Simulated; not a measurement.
# Co2Si3Ru: from a guess to a relaxed structure

Where does this trial cell of Co2Si3Ru go when cell and atoms are let free?

Method: DFT PBE, scalar-relativistic, plane waves, PAW.

## Step 1: The structure to begin with

The structure is trigonal, space group P-3m1 (No. 164). Conventional cell: a = 4.223 Å, b = 4.223 Å, c = 5.172 Å, α = 90.00°, β = 90.00°, γ = 120.00°. Co (site symmetry 3m) has 8 Si at 2.59 Å as nearest neighbours. Around Si (site symmetry -3m) lie 6 Co at 2.59 Å and 2 Ru at 2.59 Å. Si (site symmetry 3m) is surrounded by 5 Co at 2.59 Å and 3 Ru at 2.59 Å. Around Ru (site symmetry -3m) lie 8 Si at 2.59 Å.

Coordinates:

```cif
data_structure
_symmetry_space_group_name_H-M 'P-3m1'
_symmetry_Int_Tables_number 164
_cell_length_a 4.2231
_cell_length_b 4.2231
_cell_length_c 5.1722
_cell_angle_alpha 90.000
_cell_angle_beta 90.000
_cell_angle_gamma 120.000
_cell_volume 79.88
loop_
_atom_site_label
_atom_site_type_symbol
_atom_site_symmetry_multiplicity
_atom_site_Wyckoff_symbol
_atom_site_fract_x
_atom_site_fract_y
_atom_site_fract_z
_atom_site_occupancy
Co1 Co 2 d 0.66667 0.33333 0.83333 1
Si1 Si 1 a 0.00000 0.00000 0.00000 1
Si2 Si 2 d 0.33333 0.66667 0.66667 1
Ru1 Ru 1 b 0.00000 0.00000 0.50000 1
```

The start is an ordering of an alloy on its end members' structure types: elements ordered on the sites of the SiRu type, Ru/Co on Ru (P-3m1, No. 164).

## Step 2: The guess as it stands, on a coarse mesh

File input.yaml:

```yaml
crystal:
  lattice:
    - [4.22306377, 0.0, 0.0]
    - [-2.11153188, 3.6572805, 0.0]
    - [0.0, 0.0, 5.17217569]
  atoms:
    - { symbol: Co, position: [0.66666667, 0.33333333, 0.83333333], spin: 3.0 }
    - { symbol: Co, position: [0.33333333, 0.66666667, 0.16666667], spin: 3.0 }
    - { symbol: Si, position: [0.0, 0.0, 0.0] }
    - { symbol: Si, position: [0.33333333, 0.66666667, 0.66666667] }
    - { symbol: Si, position: [0.66666667, 0.33333333, 0.33333333] }
    - { symbol: Ru, position: [0.0, 0.0, 0.5] }
basis:
  ecutwfc: 420
kpoints:
  mp_grid: { grid: [6, 6, 4] }
hamiltonian:
  xc: pbe
scf:
  occupations: { method: gaussian, width: 0.1 }
  lower_state_search: "off"
output:
  forces: true
  stress: true
  eigenvalues: true
  populations: true
magnetization:
  spin_polarized: true
```

Started as:

```console
dft run input.yaml --threads 1 --pin off --max-ram 2560MiB --backend cpu --events-out ev --progress --plain --runs-dir out
```

The program printed (excerpt; [...] marks lines left out):

```text
[...]
SCF converged after 15 iterations
Magnetization: 2.0144 μB (32.0072 up, 29.9928 down)
Absolute magnetization: 2.2972 μB (∫|ρ↑−ρ↓|, with the PAW one-centre terms)
Spin contamination: 0.0851 ħ² per cell (⟨S²⟩ above its minimum at these occupations)
Per-site moments (μB) at R_I (Å): [(0.929605182969143, 1.0667612311719024), (0.9296051829691427, 1.0667612311719024), (0.0011709523466203007, 1.0667612360625), (-0.0005519831846896815, 1.0667612311719024), (-0.0005519831846898965, 1.0667612311719024), (0.23957887147840148, 1.0667612360625)]
Free energy (F): -18040.108454 eV
[...]
E sigma→0 (E₀):  -18040.100809 eV
Entropy (-TS):   -0.015289 eV (-2.548 meV/atom)
Fermi energy:    14.947659 eV
[...]
--- Forces (eV/Å), atoms counted from 1 ---
  atom   1  Co     0.00000000     0.00000000     0.07022579
  atom   2  Co    -0.00000000    -0.00000000    -0.07022579
  atom   3  Si     0.00000000    -0.00000000     0.00000000
  atom   4  Si     0.00000000    -0.00000000     0.36929152
  atom   5  Si    -0.00000000     0.00000000    -0.36929152
  atom   6  Ru     0.00000000     0.00000000     0.00000000
[...]
--- Stress (GPa, compression-positive) ---
      -21.424004      -0.000000      -0.000000
       -0.000000     -21.424004       0.000000
       -0.000000       0.000000     -20.626697
  P = ⅓ Tr σ = -21.1582 GPa (-211.582 kbar)
--- Band table (eV; the first three rows and the last of 48) ---
[...]
--- Löwdin populations: 6 sites ---
  site symbol       q [e]    m [muB]
     0     Co     16.5325     0.8941
     1     Co     16.5325     0.8941
     2     Si      4.0943     0.0247
     3     Si      4.0509     0.0130
     4     Si      4.0509     0.0130
     5     Ru     16.0787     0.2501
  spilling = 0.010647 (of n_electrons = 62.000000)
```

Wall time 16 s (1 thread of Arm Neoverse V2, shared host); peak memory 0.42 GiB.

By site:

```
atom  moment in the atom's sphere (μB)  Löwdin electrons
 Co1                              0.93             16.53
 Co2                              0.93             16.53
 Si3                              0.00              4.09
 Si4                              0.00              4.05
 Si5                              0.00              4.05
 Ru6                              0.24             16.08
```

The Löwdin counts miss 0.66 of the 62 electrons, which the atomic orbitals do not span, so they are no charges.

Read-out: pressure -21.2 GPa, largest force 0.37 eV/Å, gap on this mesh none (metal). A cheap, loose relaxation comes first.

## Step 3: Rough relaxation on the coarse mesh

input.yaml: that of step 2 with these lines changed.

```diff
@@ -28 +28,6 @@
   spin_polarized: true
+relax:
+  adjacent_minimum: "off"
+  f_tol: 0.04
+  max_steps: 70
+  cell: { stress_tol: 0.4 }
```

Started as:

```console
dft run input.yaml --threads 1 --pin off --max-ram 2560MiB --backend cpu --events-out ev --progress --plain --runs-dir out
```

The program printed:

```text
Warning: RAYON_NUM_THREADS=1 ignored (pool sized by the plan → 1); use --threads N
Engine: dft, aarch64-unknown-linux-gnu
Pseudopotentials: kind: paw
Pseudopotential: Co, paw, valence charge 17, recommended cutoff 420 eV (normal), Co.paw
Pseudopotential: Si, paw, valence charge 4, recommended cutoff 420 eV (normal), Si.paw
Pseudopotential: Ru, paw, valence charge 16, recommended cutoff 420 eV (normal), Ru.paw
Functional definition: PBE
  parameter kappa = 0.804
  parameter beta = 0.06672455060314922
  exchange = pbe_x(kappa = kappa, mu = beta*pi^2/3)
  correlation = pbe_c(beta = beta)
Crystal: 6 atoms, lattice volume = 79.884 Å³
Basis set: ecut = 420 eV, 1535 PW (Γ), exchange–correlation on 60×60×72 points (8 copies of the dense FFT grid, shifted against one another)
Bands: 41, of which v1, the nominal top of the filled ones, is band 31 counted from 1 (30 counted from 0)
Symmetry: 12 space group operations
Space group: P-3m1 (ITA 164), of the structure as read, at distance tolerance 4.3e-5 Å
Magnetic group: BNS 164.85 (UNI 1315), of the structure as read, at distance tolerance 4.3e-5 Å
k-points: 24 of 144
Non-local potential: Co, projectors of the file, l = 0: 3, l = 1: 2, l = 2: 3, l = 3: 1
Non-local potential: Si, projectors of the file, l = 0: 2, l = 1: 2, l = 2: 2
Non-local potential: Ru, projectors of the file, l = 0: 3, l = 1: 2, l = 2: 2, l = 3: 1
PAW form: soft (Blöchl's): semilocal exchange-correlation on the pseudo side does not see the compensation charge
PAW one-centre angular grid: Co, 590 points (default); XC on 64 Gauss nodes
PAW one-centre angular grid: Si, 110 points (default); XC on 64 Gauss nodes
PAW one-centre angular grid: Ru, 590 points (default); XC on 64 Gauss nodes
Initial density: superposition of atomic densities (chi_scale 0.1, normalization cell)
Starting moments: Σ|m| = 6 μB on 2 of 6 sites
Initial wavefunctions: pseudopotential atomic-orbital guess
Functional: x = pbe(κ = 0.804, μ = 0.2195149727645171), c = pbe(β = 0.06672455060314922)
SCF iter   1: F=—  HF=-18041.377181 eV  |F-HF|=—  |Δ(HF+E_count)|=         —  Δρ=2.09e-1 (↑7.59e-2 ↓2.09e-1)  dr2=3.54e1  dr2_m=1.22e1  M=1.969 μB ∫|m|=2.419 μB  β_m=0.30  ethr=3.10e-3  ⟨swp⟩=7.0  Hψ=7636  notcnv=0
preconditioner: auto → Kerker (q_TF=auto, 2.615 Å⁻¹)  [metal: Δε(μ)=0.054 eV  Ē_g=7.300 eV  σ=0.100 eV  W_gap=0.29  n_scr=22 (ndim 8)  ℏωp=25.6 eV  f_vac=0.000  D(μ)=3.43/eV (n_scr^D=22)]
spin=Collinear: Kerker preconditioning applied to the charge; magnetization (m = ρ↑ − ρ↓) channel mixes plain (no charge-response kernel on spin).
SCF iter   2: F=—  HF=-18040.270396 eV  |F-HF|=—  |Δ(HF+E_count)|=    1.11e0  Δρ=1.48e-1 (↑1.48e-1 ↓3.57e-2)  dr2=1.73e1  dr2_m=2.84e0  M=3.564 μB ∫|m|=4.544 μB  β_m=0.30  ethr=3.10e-3  ⟨swp⟩=3.1  Hψ=4486  notcnv=0  defer=137
SCF iter   3: F=—  HF=-18039.086942 eV  |F-HF|=—  |Δ(HF+E_count)|=    1.18e0  Δρ=1.08e-1 (↑9.36e-2 ↓1.08e-1)  dr2=1.05e0  dr2_m=7.32e0  M=2.370 μB ∫|m|=3.537 μB  β_m=0.30  ethr=3.10e-3  ⟨swp⟩=2.7  Hψ=3773  notcnv=0  defer=148
SCF iter   4: F=—  HF=-18039.471587 eV  |F-HF|=—  |Δ(HF+E_count)|=   3.85e-1  Δρ=7.86e-2 (↑7.45e-2 ↓7.86e-2)  dr2=3.79e-1  dr2_m=4.23e0  M=2.294 μB ∫|m|=3.367 μB  β_m=0.30  ethr=1.69e-3  ⟨swp⟩=1.5  Hψ=2347  notcnv=0  defer=149
Mixer restart at iter 4: flushing history
spin-set hold released at iteration 4 (the charge has settled, or the pull on large starting moments outlasts its swing): the magnetisation degrees of freedom join the quasi-Newton model from the next iteration; the mixer history was flushed
SCF iter   5: F=—  HF=-18039.718836 eV  |F-HF|=—  |Δ(HF+E_count)|=   2.47e-1  Δρ=6.21e-2 (↑6.21e-2 ↓5.64e-2)  dr2=1.86e-1  dr2_m=2.53e0  M=2.238 μB ∫|m|=3.216 μB  β_m=0.65  ethr=6.12e-4  ⟨swp⟩=1.5  Hψ=2136  notcnv=0  defer=151
SCF iter   6: F=—  HF=-18040.576114 eV  |F-HF|=—  |Δ(HF+E_count)|=   8.57e-1  Δρ=7.30e-2 (↑2.89e-2 ↓7.30e-2)  dr2=6.83e0  dr2_m=3.66e-1  M=1.849 μB ∫|m|=2.255 μB  β_m=0.43  ethr=3.00e-4  ⟨swp⟩=2.5  Hψ=3962  notcnv=0  defer=151
SCF iter   7: F=—  HF=-18040.099219 eV  |F-HF|=—  |Δ(HF+E_count)|=   4.77e-1  Δρ=7.79e-3 (↑7.79e-3 ↓3.23e-3)  dr2=4.36e-2  dr2_m=1.19e-2  M=1.976 μB ∫|m|=2.441 μB  β_m=0.71  ethr=3.00e-4  ⟨swp⟩=2.5  Hψ=4055  notcnv=0  defer=124
SCF iter   8: F=—  HF=-18040.105960 eV  |F-HF|=—  |Δ(HF+E_count)|=   6.74e-3  Δρ=2.68e-3 (↑2.68e-3 ↓1.39e-3)  dr2=3.50e-3  dr2_m=2.24e-3  M=1.993 μB ∫|m|=2.358 μB  β_m=0.86  ethr=7.03e-5  ⟨swp⟩=1.6  Hψ=2349  notcnv=0  defer=120
SCF iter   9: F=—  HF=-18040.108628 eV  |F-HF|=—  |Δ(HF+E_count)|=   2.67e-3  Δρ=1.24e-3 (↑4.80e-4 ↓1.24e-3)  dr2=3.06e-3  dr2_m=2.03e-4  M=2.009 μB ∫|m|=2.305 μB  β_m=0.79  ethr=5.65e-6  ⟨swp⟩=2.4  Hψ=3002  notcnv=0  defer=120
SCF iter  10: F=—  HF=-18040.108619 eV  |F-HF|=—  |Δ(HF+E_count)|=   8.67e-6  Δρ=1.29e-3 (↑6.59e-4 ↓1.29e-3)  dr2=2.40e-3  dr2_m=8.05e-5  M=2.012 μB ∫|m|=2.300 μB  β_m=0.82  ethr=4.94e-6  ⟨swp⟩=1.4  Hψ=2005  notcnv=0  defer=120
SCF iter  11: F=—  HF=-18040.108478 eV  |F-HF|=—  |Δ(HF+E_count)|=   1.41e-4  Δρ=1.08e-4 (↑5.78e-5 ↓1.08e-4)  dr2=9.09e-6  dr2_m=4.08e-6  M=2.015 μB ∫|m|=2.298 μB  β_m=0.77  ethr=3.87e-6  ⟨swp⟩=1.2  Hψ=1875  notcnv=0  defer=120
SCF iter  12: F=—  HF=-18040.108455 eV  |F-HF|=—  |Δ(HF+E_count)|=   2.26e-5  Δρ=9.75e-5 (↑9.75e-5 ↓9.47e-5)  dr2=2.37e-5  dr2_m=8.36e-8  M=2.015 μB ∫|m|=2.297 μB  β_m=0.77  ethr=1.47e-8  ⟨swp⟩=2.0  Hψ=3380  notcnv=0  defer=120
SCF iter  13: F=—  HF=-18040.108454 eV  |F-HF|=—  |Δ(HF+E_count)|=   1.52e-6  Δρ=2.46e-5 (↑2.46e-5 ↓1.36e-5)  dr2=9.70e-7  dr2_m=2.86e-8  M=2.014 μB ∫|m|=2.296 μB  β_m=0.78  ethr=1.47e-8  ⟨swp⟩=2.2  Hψ=2780  notcnv=0  defer=120
SCF iter  14: F=—  HF=-18040.108454 eV  |F-HF|=—  |Δ(HF+E_count)|=   2.83e-8  Δρ=1.06e-5 (↑1.06e-5 ↓7.03e-6)  dr2=2.06e-7  dr2_m=3.07e-9  M=2.014 μB ∫|m|=2.296 μB  β_m=0.89  ethr=1.56e-9  ⟨swp⟩=1.0  Hψ=1850  notcnv=0  defer=120
iter 15 did not close the SCF: its close was put off until two iterations running show no level that it waits for move by more than its bar (scf_convergence_deferred on its scf_iter line)
SCF iter  15: F=-18040.108454 eV  HF=-18040.108454 eV  |F-HF|=1.71e-10  |Δ(HF+E_count)|=   5.80e-9  Δρ=8.31e-7 (↑5.41e-7 ↓8.31e-7)  dr2=3.69e-10  dr2_m=2.08e-10  M=2.014 μB ∫|m|=2.296 μB  β_m=0.93  ethr=1.61e-10  ⟨swp⟩=9.1  Hψ=6826  notcnv=0
iter 16 did not close the SCF: its close was put off until two iterations running show no level that it waits for move by more than its bar (scf_convergence_deferred on its scf_iter line)
SCF iter  16: F=-18040.108454 eV  HF=-18040.108454 eV  |F-HF|=7.28e-11  |Δ(HF+E_count)|=  2.55e-11  Δρ=1.34e-7 (↑1.03e-7 ↓1.34e-7)  dr2=8.00e-11  dr2_m=1.10e-12  M=2.014 μB ∫|m|=2.296 μB  β_m=0.95  ethr=1.00e-12  ⟨swp⟩=1.0  Hψ=5139  notcnv=0
SCF iter  17: F=-18040.108454 eV  HF=-18040.108454 eV  |F-HF|=1.46e-11  |Δ(HF+E_count)|=  1.09e-11  Δρ=7.18e-8 (↑6.84e-8 ↓7.18e-8)  dr2=1.45e-11  dr2_m=3.13e-14  M=2.014 μB ∫|m|=2.296 μB  ethr=1.00e-12  ⟨swp⟩=1.0  Hψ=4008  notcnv=0
SCF 1 converged in 17 iterations: F = -18040.108454 eV  dr2 = 1.45e-11
relax step   1: F+E_penalty+E_count = -18040.10845354 eV  Δ(F+E_penalty+E_count) = +0.000e0 eV  max|allowed force component| = 3.693e-1 eV/Å  Δτ_max = 0.0000 Å  P = -21.158 GPa  Ω = 79.884 Å³  (17 SCF iters, accepted)
[... 22 lines left out ...]
relax step   2: F+E_penalty+E_count = -18040.91873655 eV  Δ(F+E_penalty+E_count) = -8.103e-1 eV  max|allowed force component| = 5.295e-1 eV/Å  Δτ_max = 0.0286 Å  P = -1.851 GPa  Ω = 70.217 Å³  energy of the carried Pulay correction = +4.316e-3 eV  (11 SCF iters, dr2 threshold 6.00e-7 eV, accepted)
[... 14 lines left out ...]
relax step   3: F+E_penalty+E_count = -18040.95938164 eV  Δ(F+E_penalty+E_count) = -4.065e-2 eV  max|allowed force component| = 2.241e-1 eV/Å  Δτ_max = 0.0483 Å  P = +1.406 GPa  Ω = 69.095 Å³  energy of the carried Pulay correction = +4.853e-3 eV  (9 SCF iters, dr2 threshold 6.00e-7 eV, accepted)
[... 12 lines left out ...]
relax step   4: F+E_penalty+E_count = -18040.97242070 eV  Δ(F+E_penalty+E_count) = -1.304e-2 eV  max|allowed force component| = 1.568e-2 eV/Å  Δτ_max = 0.0361 Å  P = +0.322 GPa  Ω = 69.403 Å³  energy of the carried Pulay correction = +4.705e-3 eV  (7 SCF iters, dr2 threshold 6.00e-7 eV, accepted)
[... 12 lines left out ...]
relax step   5: F+E_penalty+E_count = -18040.97432613 eV  Δ(F+E_penalty+E_count) = -1.905e-3 eV  max|allowed force component| = 1.531e-2 eV/Å  Δτ_max = 0.0047 Å  P = -0.003 GPa  Ω = 69.508 Å³  energy of the carried Pulay correction = +4.654e-3 eV  (6 SCF iters, dr2 threshold 6.00e-7 eV, accepted)
[... 14 lines left out ...]
relax step   6: F+E_penalty+E_count = -18040.97003283 eV  Δ(F+E_penalty+E_count) = +4.293e-3 eV  max|allowed force component| = 1.514e-2 eV/Å  Δτ_max = 0.0000 Å  P = -0.003 GPa  Ω = 69.508 Å³  stress off target by 3.34e-1 GPa  SCF on the basis re-selected at this cell (its energy is not comparable with the rows above)  (8 SCF iters)
basis re-selected at this cell: Δ(F+E_penalty+E_count) = +4.293e-3 eV, ΔP = -0.000 GPa vs the last step (what re-selecting the basis moved, of the pressure what is left beyond the Pulay correction that the steps carried, after the strain that the cell walked since its last selection, with what the two solves' SCF thresholds leave and, on support functions, any second-order correction that the steps lacked; it is no measure of the basis error at this ecutwfc). The dense FFT grid was sized anew with the basis: this SCF ran on 27×27×36 points, the steps before it on 30×30×36, so part of this shift can come from that change (see relax.cell in the input reference). This SCF's stress stands 3.34e-1 GPa from its target on what of the cell is left free (relax.cell.stress_tol is 4.00e-1 GPa) and its largest allowed force component is 1.51e-2 eV/Å (relax.f_tol is 4.00e-2 eV/Å): within both
SCF converged after 8 iterations
Magnetization: 1.8036 μB (31.9018 up, 30.0982 down)
Absolute magnetization: 2.0136 μB (∫|ρ↑−ρ↓|, with the PAW one-centre terms)
Spin contamination: 0.0520 ħ² per cell (⟨S²⟩ above its minimum at these occupations)
Per-site moments (μB) at R_I (Å): [(0.7915171481182328, 0.9855297598193096), (0.7915171481182326, 0.9855297598193096), (0.0026266597606320573, 1.0119403780463834), (0.0008080794725498626, 0.9855297598193096), (0.000808079472549853, 0.9855297598193096), (0.25810639669199886, 1.029889972983401)]
Free energy (F): -18040.970033 eV
Harris-Foulkes:  -18040.970033 eV  (|F-HF|=1.75e-10)
Internal energy: -18040.961302 eV  (E = F + TS)
E sigma→0 (E₀):  -18040.965668 eV
Entropy (-TS):   -0.008731 eV (-1.455 meV/atom)
Fermi energy:    17.788849 eV
--- Per-component energies (eV) ---
  E_band       = -548.987129
  E_kinetic    = 1564.897337
  E_local      = -8767.797495  (includes V_loc(G=0)·N_el)
  E_nonlocal   = 1331.071541
  E_hartree    = 3669.631279
  E_xc         = -682.110359
  E_vxc        = -800.932536  (∫ρ·V_xc dr)
  E_paw        = -8034.333447  (= ΣΔE_a)
  E_vpaw       = -1215.486935  (= ΣTr[D̂ρ^β])
  E_aug_tail   = -0.000131  (compensation charges beyond the density's cutoff)
  E_ewald      = -7122.320028
  E_smearing   = -0.008731  (= −TS)
  E_closure    = -0.000000  (closes the sum)
  Σ components = -18040.970033   (vs F -18040.970033, Δ=0.00e0)
--- Forces (eV/Å), atoms counted from 1 ---
  atom   1  Co    -0.00000000     0.00000000     0.01392347
  atom   2  Co     0.00000000    -0.00000000    -0.01392347
  atom   3  Si    -0.00000000    -0.00000000     0.00000000
  atom   4  Si     0.00000000    -0.00000000    -0.01513728
  atom   5  Si     0.00000000     0.00000000     0.01513728
  atom   6  Ru     0.00000000     0.00000000     0.00000000
  max |Σ_I F_I| component: 9.25e-18 eV/Å
--- Stress (GPa, compression-positive) ---
       -0.170968      -0.000000      -0.000000
       -0.000000      -0.170968      -0.000000
       -0.000000      -0.000000       0.333973
  P = ⅓ Tr σ = -0.0027 GPa (-0.027 kbar)
--- Band table (eV; the first three rows and the last of 48) ---
  k-point 0 ↑: bands = ["-77.9738", "-77.9691", "-55.2164", "-41.2997", "-41.2997", "-41.2824", "-41.2824", "-41.2649", "-41.2466", "-25.3337", "-25.2943", "-25.2943", "4.0228", "8.9071", "9.0282", "12.0001", "12.0001", "12.6534", "12.6534", "13.2535", "13.2535", "15.1469", "15.5059", "15.5059", "15.5201", "15.5201", "15.5906", "16.1842", "16.1842", "16.3248", "18.1164", "19.0713", "19.0713", "19.1102", "20.0576", "20.0576", "20.5136", "20.5136", "20.6502", "23.3960", "24.7588"]
[... 3 lines left out ...]
--- Relaxed structure (5 steps of the walk, 5 accepted, 1 SCFs on fresh bases) ---
  F+E_penalty+E_count = -18040.97003283 eV   max|allowed force component| = 1.514e-2 eV/Å   (the final SCF, on the basis selected at the relaxed cell)
  cell:  # Å, volume = 69.5078 Å³
    - [3.9984423942170384, -2.733207665696485e-9, -1.2904781672274903e-17]
    - [-1.999221194741492, 3.4627526903272314, 6.4523908284979724e-18]
    - [-1.5805065172037657e-17, -7.709734811792328e-33, 5.020201449640092]
  atoms:
    - { symbol: Co, position: [0.6666666666666666, 0.3333333333333333, 0.8346614209165906] }
    - { symbol: Co, position: [0.33333333333333326, 0.6666666666666665, 0.16533857908340963] }
    - { symbol: Si, position: [-3.836663128518659e-33, -2.285597437601512e-33, -2.2359687424265968e-19] }
    - { symbol: Si, position: [0.33333333333333326, 0.6666666666666665, 0.6894287818224449] }
    - { symbol: Si, position: [0.6666666666666666, 0.3333333333333333, 0.3105712181775553] }
    - { symbol: Ru, position: [-3.851859888774472e-34, -1.1797339720169295e-33, 0.5000000000000001] }
--- Löwdin populations: 6 sites ---
  site symbol       q [e]    m [muB]
     0     Co     16.5789     0.7541
     1     Co     16.5789     0.7541
     2     Si      3.9948     0.0379
     3     Si      3.9899     0.0239
     4     Si      3.9899     0.0239
     5     Ru     16.1257     0.2784
  spilling = 0.011968 (of n_electrons = 62.000000)
```

Run time: 71 s. Hardware: 1 thread of Arm Neoverse V2, shared host; peak memory 0.45 GiB.

Step by step:

```csv
step,E - E(step 1) (eV/cell),largest force component (eV/Å),pressure (GPa),volume (Å³)
1,0.0000,0.3693,-21.16,79.88
2,-0.8103,0.5295,-1.85,70.22
3,-0.8509,0.2241,1.41,69.10
4,-0.8640,0.0157,0.32,69.40
5,-0.8659,0.0153,0.00,69.51
6,-0.8616,0.0151,0.00,69.51
```

Step 1 is the start. Step 6 repeats the geometry before it on a plane-wave basis chosen anew for that cell, so its energy need not be comparable with the rows above.

|  | before | after | change |
| --- | --- | --- | --- |
| a (Å) | 4.223 | 3.998 | -5.3 % |
| b (Å) | 4.223 | 3.998 | -5.3 % |
| c (Å) | 5.172 | 5.020 | -2.9 % |
| volume (Å³/atom) | 13.31 | 11.58 | -13.0 % |
| shortest distance (Å) | 2.586 | 2.389 | -7.6 % |
| space group (0.01 Å) | P-3m1 | P-3m1 | same |

The run keeps the 12 symmetry operations of the start, so it could not have lowered the symmetry.

Site by site:

| atom | moment in the atom's sphere (μB) | Löwdin electrons |
| --- | --- | --- |
| Co1 | 0.79 | 16.58 |
| Co2 | 0.79 | 16.58 |
| Si3 | 0.00 | 3.99 |
| Si4 | 0.00 | 3.99 |
| Si5 | 0.00 | 3.99 |
| Ru6 | 0.26 | 16.13 |

The Löwdin counts miss 0.74 of the 62 electrons, which the atomic orbitals do not span, so they are no charges.

(Part 1 of 2 ends here.)
